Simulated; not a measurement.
# CaMg: ab initio molecular dynamics

Program: an electronic-structure code. Level of theory: DFT PBE, scalar-relativistic, plane waves, PAW. These are calculated values, not measurements.

## (1) The starting structure

Symmetry: R-3m, No. 166, trigonal system. The conventional cell has a = 3.657 Å, b = 3.657 Å, c = 16.959 Å, α = 90.00°, β = 90.00°, γ = 120.00°. Around Ca (site symmetry -3m) lie 6 Mg at 3.53 Å and 6 Ca at 3.66 Å. Around Mg (site symmetry -3m) lie 6 Ca at 3.53 Å and 6 Mg at 3.66 Å.

Structure file:

```cif
data_structure
_symmetry_space_group_name_H-M 'R-3m:H'
_symmetry_Int_Tables_number 166
_cell_length_a 3.6575
_cell_length_b 3.6575
_cell_length_c 16.9587
_cell_angle_alpha 90.000
_cell_angle_beta 90.000
_cell_angle_gamma 120.000
_cell_volume 196.47
loop_
_atom_site_label
_atom_site_type_symbol
_atom_site_symmetry_multiplicity
_atom_site_Wyckoff_symbol
_atom_site_fract_x
_atom_site_fract_y
_atom_site_fract_z
_atom_site_occupancy
Ca1 Ca 3 a 0.00000 0.00000 0.00000 1
Mg1 Mg 3 b 0.33333 0.66667 0.16667 1
```

It goes back to a database entry, which need not be the stable form.

No relaxation comes first: the listed cell is the starting point.

## (2) Reference: the perfect supercell

Input file input.yaml:

```yaml
crystal:
  lattice:
    - [5.4862468916, -1.0558287066, -5.6528930292]
    - [-5.4862468916, -1.0558287066, -5.6528930292]
    - [0.0, 8.4466296526, -5.6528930292]
  atoms:
    - { symbol: Ca, position: [0.3333333333, 0.6666666667, 0.0] }
    - { symbol: Ca, position: [0.0, 0.6666666667, 0.3333333333] }
    - { symbol: Ca, position: [0.6666666667, 0.3333333333, 0.0] }
    - { symbol: Ca, position: [0.6666666667, 0.6666666667, 0.6666666667] }
    - { symbol: Ca, position: [0.3333333333, 0.3333333333, 0.3333333333] }
    - { symbol: Ca, position: [0.0, 0.0, 0.0] }
    - { symbol: Ca, position: [0.0, 0.3333333333, 0.6666666667] }
    - { symbol: Ca, position: [0.6666666667, 0.0, 0.3333333333] }
    - { symbol: Ca, position: [0.3333333333, 0.0, 0.6666666667] }
    - { symbol: Mg, position: [0.6666666667, 0.0, 0.8333333333] }
    - { symbol: Mg, position: [0.3333333333, 0.0, 0.1666666667] }
    - { symbol: Mg, position: [0.0, 0.6666666667, 0.8333333333] }
    - { symbol: Mg, position: [1.0, 1.0, 0.5] }
    - { symbol: Mg, position: [0.6666666667, 0.6666666667, 0.1666666667] }
    - { symbol: Mg, position: [0.3333333333, 0.3333333333, 0.8333333333] }
    - { symbol: Mg, position: [0.3333333333, 0.6666666667, 0.5] }
    - { symbol: Mg, position: [1.0, 0.3333333333, 0.1666666667] }
    - { symbol: Mg, position: [0.6666666667, 0.3333333333, 0.5] }
  symmetry: { detect: false }
basis:
  ecutwfc: 420
kpoints:
  mp_grid: { grid: [2, 2, 2], shift: [0.5, 0.5, 0.5] }
hamiltonian:
  xc: pbe
scf:
  occupations: { method: gaussian, width: 0.1 }
output:
  forces: true
  stress: true
  eigenvalues: true
```

Started as:

```
$ dft run input.yaml --threads 4 --pin off --max-ram 5120MiB --backend cpu --events-out ev --progress --plain --runs-dir out
```

**Question.** How long does this run take on 4 threads of an x86-64 CPU, shared host, and how much memory does it need?

About 4.3 s, with a peak of 1.4 GiB.
